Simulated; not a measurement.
**C on Li (001)**

Computed with an electronic-structure code (DFT PBEsol, scalar-relativistic, plane waves, PAW, unless a step's input says otherwise).

## Step 1: The starting structure

The structure is trigonal, space group P3m1 (No. 156). The conventional cell has a = 3.057 Å, b = 3.057 Å, c = 26.997 Å, α = 90.00°, β = 90.00°, γ = 120.00°. Li (site symmetry 3m) has 9 Li at 3.06 Å as nearest neighbours. Li (site symmetry 3m) is surrounded by 12 Li at 3.02 to 3.06 Å. Li (site symmetry 3m) is surrounded by 12 Li at 2.94 to 3.06 Å. Around Li (site symmetry 3m) lie 9 Li at 2.94 to 3.06 Å.

Structure file:

```
CELL_PARAMETERS angstrom
3.05692 0.00000 0.00000
-1.52846 2.64737 0.00000
0.00000 0.00000 26.99658
ATOMIC_POSITIONS crystal
Li 0.66667 0.33333 0.31485
Li 0.00000 0.00000 0.40745
Li 0.66667 0.33333 0.49825
Li 0.33333 0.66667 0.58880
Li 0.66667 0.33333 0.67603
```

Planes are indexed in the bulk's conventional cell (R-3m (No. 166)), a = 3.057 Å, b = 3.057 Å, c = 22.490 Å, α = 90.00°, β = 90.00°, γ = 120.00°.

It is a (001) slab of 5 planes, 10.0 Å thick as cut, with 17 Å of vacuum; its outer planes are Li (top) and Li (bottom). An earlier relaxation, lower half held, gave -1014.4471 eV, work function 3.26 eV (top face), 3.34 eV (bottom face).

## Step 2: C at the top (Li) site

Contents of input.yaml:

```yaml
crystal:
  lattice:
    - [3.0569172096, 0.0, 0.0]
    - [-1.5284586048, 2.6473679608, 0.0]
    - [0.0, 0.0, 28.9965768339]
  atoms:
    - { symbol: Li, position: [0.6666666667, 0.3333333333, 0.2931380503] }
    - { symbol: Li, position: [0.0, 0.0, 0.3793479033] }
    - { symbol: Li, position: [0.6666666667, 0.3333333333, 0.4638793772] }
    - { symbol: Li, position: [0.3333333333, 0.6666666667, 0.5481847959] }
    - { symbol: Li, position: [0.6666666667, 0.3333333333, 0.6294006716] }
    - { symbol: C, position: [0.6666666667, 0.3333333333, 0.6997538037] }
basis:
  ecutwfc: 420
kpoints:
  mp_grid: { grid: [12, 12, 1] }
hamiltonian:
  xc: pbesol
scf:
  occupations: { method: gaussian, width: 0.1 }
output:
  forces: true
  eigenvalues: true
relax:
  adjacent_minimum: "off"
  f_tol: 0.03
  max_steps: 70
  constraints: [{ sites: [0, 1] }]
efield:
  axis: 3
  dipole_correction: true
```

**Question.** How long does this run take on 1 thread of an x86-64 CPU, shared host, and how much memory does it need?

About 27 s, with a peak of 0.46 GiB.
